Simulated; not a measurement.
A first try at a single point from an input written key by key of CH7BFNSi, SMILES B[SiH2]C(N)F, using the program, Python API.

`deck_ch7bfnsi.py`:
```python
"""CH7BFNSi through the session interface."""

import dft as az

DECK = """
crystal:
  periodic: [false, false, false]
  atoms:
    - { symbol: B, position_ang: [-1.8087, 1.2063, -0.2412] }
    - { symbol: Si, position_ang: [-0.6063, -0.2071, -0.5191] }
    - { symbol: C, position_ang: [0.8507, 0.0312, 0.5947] }
    - { symbol: "N", position_ang: [1.9135, -1.0529, 0.4574] }
    - { symbol: F, position_ang: [1.505, 1.2202, 0.285] }
    - { symbol: H, position_ang: [-2.329, 1.4513, 0.8125] }
    - { symbol: H, position_ang: [-2.1143, 1.9597, -1.152] }
    - { symbol: H, position_ang: [-1.2237, -1.4618, -0.2058] }
    - { symbol: H, position_ang: [-0.1543, -0.2022, -1.8776] }
    - { symbol: H, position_ang: [0.5329, 0.0712, 1.6842] }
    - { symbol: H, position_ang: [2.1314, -1.1161, -0.5181] }
    - { symbol: H, position_ang: [1.3798, -1.9552, 0.714] }
basis:
  gaussian: { orbitals: def2-SVP }
correlation:
  method: mp2
"""


def main() -> None:
    session = az.Session.from_yaml(DECK)
    rep = session.execute().report

    print("reference energy %16.6f eV" % rep["reference_energy_ev"])
    print("total energy     %16.6f eV" % rep["free_energy_ev"])
    print("occupied orbitals outside the frozen core (up, down):", rep["n_occupied"], " frozen:", rep["n_frozen"], " virtual:", rep["n_virtual"])
    symbols = ["B", "Si", "C", "N", "F", "H", "H", "H", "H", "H", "H", "H"]
    parts = rep["correlation"]
    for name in ("random_phase", "coupled_cluster", "perturbative"):
        if name in parts:
            print(f"{name:16s} {parts[name]['energy']['hartree']:12.7f} Ha")
    if "second_order" in parts:
        pair = parts["second_order"]
        print(f"MP2 same spin {pair['same_spin']['hartree']:.7f} Ha, opposite spin {pair['opposite_spin']['hartree']:.7f} Ha")


if __name__ == "__main__":
    main()
```

Running `python deck_ch7bfnsi.py` prints:
```text
Traceback (most recent call last):
  File "deck_ch7bfnsi.py", line 46, in <module>
    main()
    ~~~~^^
  File "deck_ch7bfnsi.py", line 30, in main
    rep = session.execute().report
          ^^^^^^^^^^^^^^^
AttributeError: 'dft.Session' object has no attribute 'execute'
```

Why does it end like this?

The fault: a session has to be planned before it's executed. The correction:

```diff
--- before
+++ after
@@ -29,3 +29,3 @@
     session = az.Session.from_yaml(DECK)
-    rep = session.execute().report
+    rep = session.plan(threads=1).execute().report
```

After the fix:

```console
$ python deck_ch7bfnsi.py
reference energy    -13853.373680 eV
total energy        -13871.792240 eV
occupied orbitals outside the frozen core (up, down): [15, 15]  frozen: 9  virtual: [85, 85]
MP2 same spin -0.1546686 Ha, opposite spin -0.5222010 Ha
```

What to keep in mind:
- Total energies depend on the basis set; only differences at equal settings carry meaning.
- The geometry is a force-field or estimated start, not a minimum of this method, and the basis set is short of its limit.
- It ran for 2.1 s on 1 thread of Arm Neoverse V1, with other jobs on the host, peak memory 0.22 GiB.
